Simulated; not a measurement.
# C: one candidate of a structure search, part 2 of 3

Where does this trial cell of C go when cell and atoms are let free?

DFT PBE, scalar-relativistic, plane waves, PAW.

### Step 6. Full relaxation

The end of the coarse run is made exact in the group found at a tolerance of 0.06 Å and reduced to its primitive cell.

input.yaml

```yaml
crystal:
  lattice:
    - [1.7003653719, 0.0, 0.0]
    - [0.0, 1.7003653719, 0.0]
    - [0.0, 0.0, 1.9752400224]
  atoms:
    - { symbol: C, position: [0.5, 0.5, 0.0] }
basis:
  ecutwfc: 420
kpoints:
  mp_grid: { grid: [32, 32, 28] }
hamiltonian:
  xc: pbe
scf:
  occupations: { method: gaussian, width: 0.1 }
output:
  forces: true
  stress: true
  eigenvalues: true
  write_density: true
  write_potential: true
  elf: true
  volumetric_format: npy
relax:
  adjacent_minimum: "off"
  f_tol: 0.01
  max_steps: 80
  cell: { stress_tol: 0.05 }
```

Launch:

```bash
$ dft run input.yaml --threads 1 --pin off --max-ram 2560MiB --backend cpu --events-out ev --progress --plain --runs-dir out
```

The program printed:

```text
Warning: RAYON_NUM_THREADS=1 ignored (pool sized by the plan → 1); use --threads N
Engine: dft, aarch64-unknown-linux-gnu
Pseudopotentials: kind: paw
Pseudopotential: C, paw, valence charge 4, recommended cutoff 420 eV (normal), C.paw
Functional definition: PBE
  parameter kappa = 0.804
  parameter beta = 0.06672455060314922
  exchange = pbe_x(kappa = kappa, mu = beta*pi^2/3)
  correlation = pbe_c(beta = beta)
Crystal: 1 atoms, lattice volume = 5.711 Å³
Basis set: ecut = 420 eV, 119 PW (Γ), exchange–correlation on 24×24×30 points (8 copies of the dense FFT grid, shifted against one another)
Bands: 6, of which v1, the nominal top of the filled ones, is band 2 counted from 1 (1 counted from 0)
Symmetry: 16 space group operations
Space group: P4/mmm (ITA 123), of the structure as read, at distance tolerance 1.8e-5 Å
k-points: 2295 of 28672
Non-local potential: C, projectors of the file, l = 0: 2, l = 1: 2, l = 2: 1
PAW form: soft (Blöchl's): semilocal exchange-correlation on the pseudo side does not see the compensation charge
PAW one-centre angular grid: C, 110 points (default); XC on 64 Gauss nodes
Initial density: superposition of atomic densities (neutral atoms: chi_scale 0, normalization atom), corrected by the library's trained network
Initial wavefunctions: pseudopotential atomic-orbital guess
Functional: x = pbe(κ = 0.804, μ = 0.2195149727645171), c = pbe(β = 0.06672455060314922)
SCF iter   1: F=—  HF=-248.214232 eV  |F-HF|=—  |Δ(HF+E_count)|=         —  Δρ=8.71e-3  dr2=1.90e-3  ethr=1.77e-3  ⟨swp⟩=5.0  Hψ=108741  notcnv=0
preconditioner: auto → none  [metal: Δε(μ)=0.010 eV  Ē_g=25.409 eV  σ=0.100 eV  W_gap=0.05  n_scr=0 (ndim 8)  ℏωp=31.1 eV  f_vac=0.000  D(μ)=0.21/eV (n_scr^D=0)]
SCF iter   2: F=—  HF=-248.213830 eV  |F-HF|=—  |Δ(HF+E_count)|=   4.02e-4  Δρ=3.54e-3  dr2=2.62e-4  ethr=4.75e-5  ⟨swp⟩=1.0  Hψ=32130  notcnv=0
SCF iter   3: F=—  HF=-248.213844 eV  |F-HF|=—  |Δ(HF+E_count)|=   1.44e-5  Δρ=4.09e-4  dr2=2.26e-6  ethr=6.55e-6  ⟨swp⟩=1.6  Hψ=15522  notcnv=0
SCF iter   4: F=—  HF=-248.213844 eV  |F-HF|=—  |Δ(HF+E_count)|=   2.62e-7  Δρ=4.25e-5  dr2=5.59e-8  ethr=5.66e-8  ⟨swp⟩=2.0  Hψ=17509  notcnv=0
iter 5 did not close the SCF: its close was put off for the readings that it lacked (scf_convergence_deferred on its scf_iter line)
SCF iter   5: F=-248.213844 eV  HF=-248.213844 eV  |F-HF|=1.39e-9  |Δ(HF+E_count)|=   1.99e-8  Δρ=1.05e-5  dr2=3.37e-9  ethr=1.40e-9  ⟨swp⟩=1.0  Hψ=13578  notcnv=0
SCF iter   6: F=-248.213844 eV  HF=-248.213844 eV  |F-HF|=5.68e-13  |Δ(HF+E_count)|=   1.08e-9  Δρ=3.41e-7  dr2=3.51e-12  ethr=8.43e-11  ⟨swp⟩=3.9  Hψ=51476  notcnv=0
SCF 1 converged in 6 iterations: F = -248.213844 eV  dr2 = 3.51e-12
relax step   1: F+E_penalty+E_count = -248.21384399 eV  Δ(F+E_penalty+E_count) = +0.000e0 eV  max|allowed force component| = 0.000e0 eV/Å  Δτ_max = 0.0000 Å  P = -0.800 GPa  Ω = 5.711 Å³  (6 SCF iters, accepted)
Crystal: 1 atoms, lattice volume = 5.714 Å³
Initial density: handed on by an earlier stage of this run
Initial wavefunctions: those handed on with the density
iter 1 solved again at ethr=3.14e-7 eV; its pass at ethr=3.10e-3 eV (dr2=1.26e-5 eV) is discarded
SCF iter   1: F=—  HF=-248.214637 eV  |F-HF|=—  |Δ(HF+E_count)|=         —  Δρ=7.26e-4  dr2=1.47e-5  ethr=3.14e-7  ⟨swp⟩=2.2  Hψ=130170  notcnv=0
preconditioner: auto → none  [metal: Δε(μ)=0.006 eV  Ē_g=25.420 eV  σ=0.100 eV  W_gap=0.04  n_scr=0 (ndim 8)  ℏωp=31.1 eV  f_vac=0.000  D(μ)=0.22/eV (n_scr^D=0)]
SCF iter   2: F=—  HF=-248.214631 eV  |F-HF|=—  |Δ(HF+E_count)|=   6.06e-6  Δρ=2.95e-4  dr2=2.14e-6  ethr=3.14e-7  ⟨swp⟩=1.0  Hψ=13797  notcnv=0
SCF iter   3: F=-248.214630 eV  HF=-248.214630 eV  |F-HF|=1.28e-8  |Δ(HF+E_count)|=   2.79e-7  Δρ=2.62e-5  dr2=1.23e-8  ethr=2.50e-9  ⟨swp⟩=5.4  Hψ=54171  notcnv=0
SCF 2 converged in 3 iterations: F = -248.214630 eV  dr2 = 1.23e-8
relax step   2: F+E_penalty+E_count = -248.21463044 eV  Δ(F+E_penalty+E_count) = -7.864e-4 eV  max|allowed force component| = 0.000e0 eV/Å  Δτ_max = 0.0000 Å  P = -0.310 GPa  Ω = 5.714 Å³  energy of the carried Pulay correction = +2.027e-5 eV  (3 SCF iters, dr2 threshold 1.00e-7 eV, accepted)
Crystal: 1 atoms, lattice volume = 5.818 Å³
Basis set: ecut = 420 eV, 115 PW (Γ), exchange–correlation on 24×24×30 points (8 copies of the dense FFT grid, shifted against one another)
iter 1 solved again at ethr=7.93e-6 eV; its pass at ethr=3.10e-3 eV (dr2=3.17e-4 eV) is discarded
SCF iter   1: F=—  HF=-248.216332 eV  |F-HF|=—  |Δ(HF+E_count)|=         —  Δρ=3.39e-3  dr2=3.14e-4  ethr=7.93e-6  ⟨swp⟩=1.3  Hψ=136810  notcnv=0
preconditioner: auto → none  [metal: Δε(μ)=0.011 eV  Ē_g=25.205 eV  σ=0.100 eV  W_gap=0.06  n_scr=0 (ndim 8)  ℏωp=30.8 eV  f_vac=0.000  D(μ)=0.22/eV (n_scr^D=0)]
SCF iter   2: F=—  HF=-248.216359 eV  |F-HF|=—  |Δ(HF+E_count)|=   2.67e-5  Δρ=1.57e-3  dr2=6.45e-5  ethr=7.84e-6  ⟨swp⟩=1.0  Hψ=13770  notcnv=0
SCF iter   3: F=—  HF=-248.216383 eV  |F-HF|=—  |Δ(HF+E_count)|=   2.40e-5  Δρ=1.05e-4  dr2=2.52e-7  ethr=1.61e-6  ⟨swp⟩=2.0  Hψ=18209  notcnv=0
SCF iter   4: F=-248.216383 eV  HF=-248.216383 eV  |F-HF|=1.26e-9  |Δ(HF+E_count)|=   3.55e-7  Δρ=5.40e-6  dr2=7.64e-10  ethr=2.50e-9  ⟨swp⟩=8.0  Hψ=84160  notcnv=0
SCF 3 converged in 4 iterations: F = -248.216383 eV  dr2 = 7.64e-10
relax step   3: F+E_penalty+E_count = -248.21638346 eV  Δ(F+E_penalty+E_count) = -1.753e-3 eV  max|allowed force component| = 0.000e0 eV/Å  Δτ_max = 0.0000 Å  P = -1.835 GPa  Ω = 5.818 Å³  energy of the carried Pulay correction = -3.516e-4 eV  (4 SCF iters, dr2 threshold 1.00e-7 eV, accepted)
Crystal: 1 atoms, lattice volume = 5.771 Å³
iter 1 solved again at ethr=5.98e-6 eV; its pass at ethr=3.10e-3 eV (dr2=2.39e-4 eV) is discarded
SCF iter   1: F=—  HF=-248.216700 eV  |F-HF|=—  |Δ(HF+E_count)|=         —  Δρ=2.58e-3  dr2=2.56e-4  ethr=5.98e-6  ⟨swp⟩=1.5  Hψ=133467  notcnv=0
preconditioner: auto → none  [metal: Δε(μ)=0.003 eV  Ē_g=25.362 eV  σ=0.100 eV  W_gap=0.02  n_scr=0 (ndim 8)  ℏωp=30.9 eV  f_vac=0.000  D(μ)=0.21/eV (n_scr^D=0)]
SCF iter   2: F=—  HF=-248.216619 eV  |F-HF|=—  |Δ(HF+E_count)|=   8.09e-5  Δρ=9.27e-4  dr2=2.97e-5  ethr=5.98e-6  ⟨swp⟩=1.1  Hψ=14108  notcnv=0
SCF iter   3: F=—  HF=-248.216614 eV  |F-HF|=—  |Δ(HF+E_count)|=   5.61e-6  Δρ=7.78e-5  dr2=1.09e-7  ethr=7.41e-7  ⟨swp⟩=1.4  Hψ=15055  notcnv=0
SCF iter   4: F=-248.216614 eV  HF=-248.216614 eV  |F-HF|=3.44e-10  |Δ(HF+E_count)|=   1.22e-7  Δρ=4.31e-6  dr2=7.45e-10  ethr=2.50e-9  ⟨swp⟩=7.1  Hψ=78719  notcnv=0
SCF 4 converged in 4 iterations: F = -248.216614 eV  dr2 = 7.45e-10
relax step   4: F+E_penalty+E_count = -248.21661378 eV  Δ(F+E_penalty+E_count) = -2.303e-4 eV  max|allowed force component| = 0.000e0 eV/Å  Δτ_max = 0.0000 Å  P = +2.613 GPa  Ω = 5.771 Å³  energy of the carried Pulay correction = +2.419e-5 eV  (4 SCF iters, dr2 threshold 1.00e-7 eV, rejected (line search))
Crystal: 1 atoms, lattice volume = 5.801 Å³
iter 1 solved again at ethr=2.03e-6 eV; its pass at ethr=3.10e-3 eV (dr2=8.11e-5 eV) is discarded
SCF iter   1: F=—  HF=-248.216805 eV  |F-HF|=—  |Δ(HF+E_count)|=         —  Δρ=1.47e-3  dr2=8.48e-5  ethr=2.03e-6  ⟨swp⟩=1.8  Hψ=129358  notcnv=0
preconditioner: auto → none  [metal: Δε(μ)=0.008 eV  Ē_g=25.260 eV  σ=0.100 eV  W_gap=0.05  n_scr=0 (ndim 8)  ℏωp=30.8 eV  f_vac=0.000  D(μ)=0.22/eV (n_scr^D=0)]
SCF iter   2: F=—  HF=-248.216780 eV  |F-HF|=—  |Δ(HF+E_count)|=   2.47e-5  Δρ=5.24e-4  dr2=9.86e-6  ethr=2.03e-6  ⟨swp⟩=1.1  Hψ=14070  notcnv=0
SCF iter   3: F=—  HF=-248.216778 eV  |F-HF|=—  |Δ(HF+E_count)|=   2.56e-6  Δρ=4.40e-5  dr2=3.80e-8  ethr=2.46e-7  ⟨swp⟩=1.5  Hψ=15382  notcnv=0
SCF iter   4: F=—  HF=-248.216778 eV  |F-HF|=—  |Δ(HF+E_count)|=   5.06e-8  Δρ=2.95e-6  dr2=3.44e-10  ethr=9.50e-10  ⟨swp⟩=1.9  Hψ=17099  notcnv=0
SCF iter   5: F=-248.216778 eV  HF=-248.216778 eV  |F-HF|=8.24e-13  |Δ(HF+E_count)|=  1.22e-10  Δρ=4.10e-7  dr2=3.65e-12  ethr=1.00e-12  ⟨swp⟩=4.9  Hψ=38372  notcnv=0
SCF 5 converged in 5 iterations: F = -248.216778 eV  dr2 = 3.65e-12
relax step   5: F+E_penalty+E_count = -248.21677765 eV  Δ(F+E_penalty+E_count) = -3.942e-4 eV  max|allowed force component| = 0.000e0 eV/Å  Δτ_max = 0.0000 Å  P = -0.030 GPa  Ω = 5.801 Å³  energy of the carried Pulay correction = -2.026e-4 eV  (5 SCF iters, accepted)
Crystal: 1 atoms, lattice volume = 5.805 Å³
iter 1 solved again at ethr=2.26e-8 eV; its pass at ethr=3.10e-3 eV (dr2=9.06e-7 eV) is discarded
SCF iter   1: F=—  HF=-248.216770 eV  |F-HF|=—  |Δ(HF+E_count)|=         —  Δρ=2.03e-4  dr2=1.08e-6  ethr=2.26e-8  ⟨swp⟩=2.1  Hψ=128753  notcnv=0
preconditioner: auto → none  [metal: Δε(μ)=0.003 eV  Ē_g=25.255 eV  σ=0.100 eV  W_gap=0.02  n_scr=0 (ndim 8)  ℏωp=30.8 eV  f_vac=0.000  D(μ)=0.22/eV (n_scr^D=0)]
SCF iter   2: F=—  HF=-248.216772 eV  |F-HF|=—  |Δ(HF+E_count)|=   1.86e-6  Δρ=8.77e-5  dr2=1.84e-7  ethr=2.26e-8  ⟨swp⟩=1.0  Hψ=13773  notcnv=0
SCF iter   3: F=-248.216772 eV  HF=-248.216772 eV  |F-HF|=1.48e-9  |Δ(HF+E_count)|=   2.19e-8  Δρ=7.68e-6  dr2=1.24e-9  ethr=1.05e-9  ⟨swp⟩=6.9  Hψ=70407  notcnv=0
SCF 6 converged in 3 iterations: F = -248.216772 eV  dr2 = 1.24e-9
relax step   6: F+E_penalty+E_count = -248.21677217 eV  Δ(F+E_penalty+E_count) = +5.476e-6 eV  max|allowed force component| = 0.000e0 eV/Å  Δτ_max = 0.0000 Å  P = +0.011 GPa  Ω = 5.805 Å³  energy of the carried Pulay correction = -2.115e-4 eV  (3 SCF iters, dr2 threshold 4.20e-8 eV, accepted)
Initial wavefunctions: pseudopotential atomic-orbital guess (no wavefunctions were taken with the density)
iter 1 solved again at ethr=9.66e-8 eV; its pass at ethr=3.10e-3 eV (dr2=3.86e-6 eV) is discarded
SCF iter   1: F=—  HF=-248.217276 eV  |F-HF|=—  |Δ(HF+E_count)|=         —  Δρ=1.99e-4  dr2=2.53e-7  ethr=9.66e-8  ⟨swp⟩=2.0  Hψ=144977  notcnv=0
preconditioner: auto → none  [metal: Δε(μ)=0.002 eV  Ē_g=25.254 eV  σ=0.100 eV  W_gap=0.01  n_scr=0 (ndim 8)  ℏωp=30.8 eV  f_vac=0.000  D(μ)=0.22/eV (n_scr^D=0)]
SCF iter   2: F=—  HF=-248.217279 eV  |F-HF|=—  |Δ(HF+E_count)|=   2.95e-6  Δρ=1.00e-4  dr2=6.10e-8  ethr=6.33e-9  ⟨swp⟩=1.9  Hψ=17401  notcnv=0
SCF iter   3: F=—  HF=-248.217280 eV  |F-HF|=—  |Δ(HF+E_count)|=   3.28e-7  Δρ=3.83e-6  dr2=1.13e-10  ethr=1.53e-9  ⟨swp⟩=2.2  Hψ=18337  notcnv=0
SCF iter   4: F=-248.217280 eV  HF=-248.217280 eV  |F-HF|=1.88e-12  |Δ(HF+E_count)|=  4.72e-10  Δρ=3.04e-7  dr2=7.54e-13  ethr=1.00e-12  ⟨swp⟩=5.0  Hψ=38861  notcnv=0
SCF 7 converged in 4 iterations: F = -248.217280 eV  dr2 = 7.54e-13
relax step   7: F+E_penalty+E_count = -248.21727952 eV  Δ(F+E_penalty+E_count) = -5.073e-4 eV  max|allowed force component| = 0.000e0 eV/Å  Δτ_max = 0.0000 Å  P = +0.118 GPa  Ω = 5.805 Å³  stress off target by 4.46e-1 GPa  SCF on the basis re-selected at this cell (its energy is not comparable with the rows above)  (4 SCF iters)
basis re-selected at this cell: Δ(F+E_penalty+E_count) = -5.073e-4 eV, ΔP = +0.107 GPa vs the last step (what re-selecting the basis moved, of the pressure what is left beyond the Pulay correction that the steps carried, after the strain that the cell walked since its last selection, with what the two solves' SCF thresholds leave and, on support functions, any second-order correction that the steps lacked; it is no measure of the basis error at this ecutwfc). This SCF's stress stands 4.46e-1 GPa from its target on what of the cell is left free (relax.cell.stress_tol is 5.00e-2 GPa) and its largest allowed force component is 0.00e0 eV/Å (relax.f_tol is 1.00e-2 eV/Å): not within both, so this SCF does not close the relaxation
Crystal: 1 atoms, lattice volume = 5.815 Å³
iter 1 solved again at ethr=8.38e-8 eV; its pass at ethr=3.10e-3 eV (dr2=3.35e-6 eV) is discarded
SCF iter   1: F=—  HF=-248.217252 eV  |F-HF|=—  |Δ(HF+E_count)|=         —  Δρ=3.92e-4  dr2=3.91e-6  ethr=8.38e-8  ⟨swp⟩=2.1  Hψ=129366  notcnv=0
preconditioner: auto → none  [metal: Δε(μ)=0.010 eV  Ē_g=25.232 eV  σ=0.100 eV  W_gap=0.06  n_scr=0 (ndim 8)  ℏωp=30.8 eV  f_vac=0.000  D(μ)=0.22/eV (n_scr^D=0)]
SCF iter   2: F=—  HF=-248.217254 eV  |F-HF|=—  |Δ(HF+E_count)|=   2.48e-6  Δρ=1.77e-4  dr2=7.64e-7  ethr=8.38e-8  ⟨swp⟩=1.0  Hψ=13770  notcnv=0
SCF iter   3: F=-248.217254 eV  HF=-248.217254 eV  |F-HF|=4.19e-9  |Δ(HF+E_count)|=   1.97e-7  Δρ=1.21e-5  dr2=3.28e-9  ethr=2.50e-9  ⟨swp⟩=4.6  Hψ=53747  notcnv=0
SCF 8 converged in 3 iterations: F = -248.217254 eV  dr2 = 3.28e-9
relax step   8: F+E_penalty+E_count = -248.21725440 eV  Δ(F+E_penalty+E_count) = +2.511e-5 eV  max|allowed force component| = 0.000e0 eV/Å  Δτ_max = 0.0000 Å  P = +0.023 GPa  Ω = 5.815 Å³  energy of the carried Pulay correction = -4.489e-5 eV  (3 SCF iters, dr2 threshold 1.00e-7 eV, accepted)
Crystal: 1 atoms, lattice volume = 5.814 Å³
iter 1 solved again at ethr=1.85e-9 eV; its pass at ethr=3.10e-3 eV (dr2=7.39e-8 eV) is discarded
SCF iter   1: F=—  HF=-248.217256 eV  |F-HF|=—  |Δ(HF+E_count)|=         —  Δρ=5.67e-5  dr2=9.29e-8  ethr=1.85e-9  ⟨swp⟩=2.1  Hψ=129109  notcnv=0
preconditioner: auto → none  [metal: Δε(μ)=0.014 eV  Ē_g=25.233 eV  σ=0.100 eV  W_gap=0.08  n_scr=0 (ndim 8)  ℏωp=30.8 eV  f_vac=0.000  D(μ)=0.22/eV (n_scr^D=0)]
SCF iter   2: F=-248.217258 eV  HF=-248.217258 eV  |F-HF|=3.23e-9  |Δ(HF+E_count)|=   2.33e-6  Δρ=2.33e-5  dr2=1.37e-8  ethr=3.80e-10  ⟨swp⟩=4.9  Hψ=52164  notcnv=0
SCF 9 converged in 2 iterations: F = -248.217258 eV  dr2 = 1.37e-8
relax step   9: F+E_penalty+E_count = -248.21725811 eV  Δ(F+E_penalty+E_count) = -3.704e-6 eV  max|allowed force component| = 0.000e0 eV/Å  Δτ_max = 0.0000 Å  P = -0.002 GPa  Ω = 5.814 Å³  energy of the carried Pulay correction = -4.208e-5 eV  (2 SCF iters, dr2 threshold 1.52e-8 eV, accepted)
iter 1 solved again at ethr=1.03e-7 eV; its pass at ethr=3.10e-3 eV (dr2=4.13e-6 eV) is discarded
SCF iter   1: F=—  HF=-248.217300 eV  |F-HF|=—  |Δ(HF+E_count)|=         —  Δρ=2.54e-5  dr2=1.33e-8  ethr=1.03e-7  ⟨swp⟩=2.0  Hψ=144895  notcnv=0
SCF iter   2: F=—  HF=-248.217303 eV  |F-HF|=—  |Δ(HF+E_count)|=   2.37e-6  Δρ=1.17e-5  dr2=2.31e-9  ethr=3.33e-10  ⟨swp⟩=1.9  Hψ=17079  notcnv=0
SCF iter   3: F=—  HF=-248.217303 eV  |F-HF|=—  |Δ(HF+E_count)|=   1.91e-9  Δρ=1.10e-6  dr2=1.45e-11  ethr=5.78e-11  ⟨swp⟩=2.0  Hψ=18368  notcnv=0
SCF iter   4: F=-248.217303 eV  HF=-248.217303 eV  |F-HF|=3.98e-13  |Δ(HF+E_count)|=  4.12e-11  Δρ=1.19e-7  dr2=2.86e-13  ethr=1.00e-12  ⟨swp⟩=4.3  Hψ=35356  notcnv=0
SCF 10 converged in 4 iterations: F = -248.217303 eV  dr2 = 2.86e-13
relax step  10: F+E_penalty+E_count = -248.21730260 eV  Δ(F+E_penalty+E_count) = -4.450e-5 eV  max|allowed force component| = 0.000e0 eV/Å  Δτ_max = 0.0000 Å  P = +0.002 GPa  Ω = 5.814 Å³  stress off target by 1.99e-2 GPa  SCF on the basis re-selected at this cell (its energy is not comparable with the rows above)  (4 SCF iters)
basis re-selected at this cell: Δ(F+E_penalty+E_count) = -4.450e-5 eV, ΔP = +0.004 GPa vs the last step (what re-selecting the basis moved, of the pressure what is left beyond the Pulay correction that the steps carried, after the strain that the cell walked since its last selection, with what the two solves' SCF thresholds leave and, on support functions, any second-order correction that the steps lacked; it is no measure of the basis error at this ecutwfc). This SCF's stress stands 1.99e-2 GPa from its target on what of the cell is left free (relax.cell.stress_tol is 5.00e-2 GPa) and its largest allowed force component is 0.00e0 eV/Å (relax.f_tol is 1.00e-2 eV/Å): within both
SCF converged after 4 iterations
Free energy (F): -248.217303 eV
Harris-Foulkes:  -248.217303 eV  (|F-HF|=3.98e-13)
Internal energy: -248.216222 eV  (E = F + TS)
E sigma→0 (E₀):  -248.216762 eV
Entropy (-TS):   -0.001081 eV (-1.081 meV/atom)
Fermi energy:    13.588068 eV
--- Per-component energies (eV) ---
  E_band       = 20.182285
  E_kinetic    = 86.960698
  E_local      = -44.488353  (includes V_loc(G=0)·N_el)
  E_nonlocal   = 26.962991
  E_hartree    = 7.756380
  E_xc         = -47.703692
  E_vxc        = -59.187247  (∫ρ·V_xc dr)
  E_paw        = -98.367376  (= ΣΔE_a)
  E_vpaw       = -5.578568  (= ΣTr[D̂ρ^β])
  E_aug_tail   = 0.000006  (compensation charges beyond the density's cutoff)
  E_ewald      = -179.336875
  E_smearing   = -0.001081  (= −TS)
  E_closure    = 0.000000  (closes the sum)
  Σ components = -248.217303   (vs F -248.217303, Δ=0.00e0)
--- Forces (eV/Å), atoms counted from 1 ---
  atom   1  C      0.00000000     0.00000000     0.00000000
  max |Σ_I F_I| component: 1.97e-31 eV/Å
--- Stress (GPa, compression-positive) ---
       -0.007411       0.000000       0.000000
        0.000000      -0.007411       0.000000
        0.000000       0.000000       0.019899
  P = ⅓ Tr σ = 0.0017 GPa (0.017 kbar)
--- Band table (eV; the first three rows and the last of 2295) ---
  k-point 0: bands = ["-8.0160", "16.1466", "26.2153", "26.2153", "30.6180", "43.4029"]
  k-point 1: bands = ["-7.9795", "15.8831", "26.2305", "26.2305", "30.9297", "43.4388"]
  k-point 2: bands = ["-7.8700", "15.1530", "26.2750", "26.2750", "31.7985", "43.5458"]
  k-point 2294: bands = ["11.2702", "11.2702", "16.3952", "22.0157", "29.4432", "32.6050"]
--- Relaxed structure (8 steps of the walk, 7 accepted, 2 SCFs on fresh bases) ---
  F+E_penalty+E_count = -248.21730260 eV   max|allowed force component| = 0.000e0 eV/Å   (the final SCF, on the basis selected at the relaxed cell)
  cell:  # Å, volume = 5.8144 Å³
    - [1.6844012661575496, -6.234847644629454e-33, 1.8320941094505278e-32]
    - [-6.234847644629454e-33, 1.6844012661575496, -8.427636118360474e-33]
    - [2.149548079425949e-32, -9.790015975571393e-33, 2.0493261705124435]
  atoms:
    - { symbol: C, position: [0.5, 0.5, 0.0] }
```

It took 73 s on 1 thread of Arm Neoverse V2, shared host; peak memory 0.45 GiB.

Relaxation path:

```
step  energy from step 1 (eV/cell)  largest force component (eV/Å)  pressure (GPa)  volume (Å³)
   1                        0.0000                          0.0000           -0.80         5.71
   2                       -0.0008                          0.0000           -0.31         5.71
   3                       -0.0025                          0.0000           -1.83         5.82
   4                       -0.0028                          0.0000            2.61         5.77
   5                       -0.0029                          0.0000           -0.03         5.80
   6                       -0.0029                          0.0000            0.01         5.80
   7                       -0.0034                          0.0000            0.12         5.80
   8                       -0.0034                          0.0000            0.02         5.82
   9                       -0.0034                          0.0000            0.00         5.81
  10                       -0.0035                          0.0000            0.00         5.81
```

Step 1 is the start. Steps 7, 10 each repeat the geometry before them on a plane-wave basis chosen anew, so the energy can jump there without any move. Step 4 was tried and not accepted. The walk judges its steps with a correction for the finite basis (Pulay term) that this column leaves out, so accepted steps can climb here and lower ones be refused.

|  | before | after | change |
| --- | --- | --- | --- |
| a (Å) | 1.700 | 1.684 | -0.9 % |
| b (Å) | 1.700 | 1.684 | -0.9 % |
| c (Å) | 1.975 | 2.049 | +3.8 % |
| volume (Å³/atom) | 5.71 | 5.81 | +1.8 % |
| shortest distance (Å) | 1.700 | 1.684 | -0.9 % |
| space group (0.01 Å) | P4/mmm | P4/mmm | same |

Forces and stress were held to the start's 16 operations: a distortion of lower symmetry was not tested.

Density in a lattice plane of the grid's cell (edges 1.68 and 2.05 Å, at 0.500 of the third edge), which holds C.

Ten even steps from '0' (0.28 e/Å³) to '9' (1.71 e/Å³):
```
55677899999999987765
45567889999999887655
44456678888888766544
33344566777776654433
22233445566655443322
11122334444444332211
00111222333332221110
00001112222222111000
00000011111111100000
00000011111111100000
00000011111111100000
00001112222222111000
00111222333332221110
11122334444444332211
22233445566655443322
33344566777776654433
44456678888888766544
45567889999999887655
55677899999999987765
56678999999999998766
```
Columns run along the first of these edges and rows up along the second, over one cell in 20 and 20 even steps from the bottom left corner. Atoms in the plane (fractional): C at (0.50, 1.00).

ELF in the same plane.

Ten even steps from '0' (0.06) to '9' (0.84):
```
99998753200023578999
99998754211124578999
88888765433345678888
77888776655566778887
66777777777777777776
55566777777777776655
33445667777777665443
22334556677766554332
11123445666665443211
11123345566655433211
11123445666665443211
22334556677766554332
33445667777777665443
55566777777777776655
66777777777777777776
77888776655566778887
88888765433345678888
99998754211124578999
99998753200023578999
99998742100012478999
```
Columns run along the first of these edges and rows up along the second, over one cell in 20 and 20 even steps from the bottom left corner. Atoms in the plane (fractional): C at (0.50, 1.00).

Both are smooth fields of the valence electrons: close to the nuclei they are not physical.

Outside the cores ELF peaks at 0.84 on the C–C line, 0.8 Å from C.

(Part 2 of 3 ends here.)
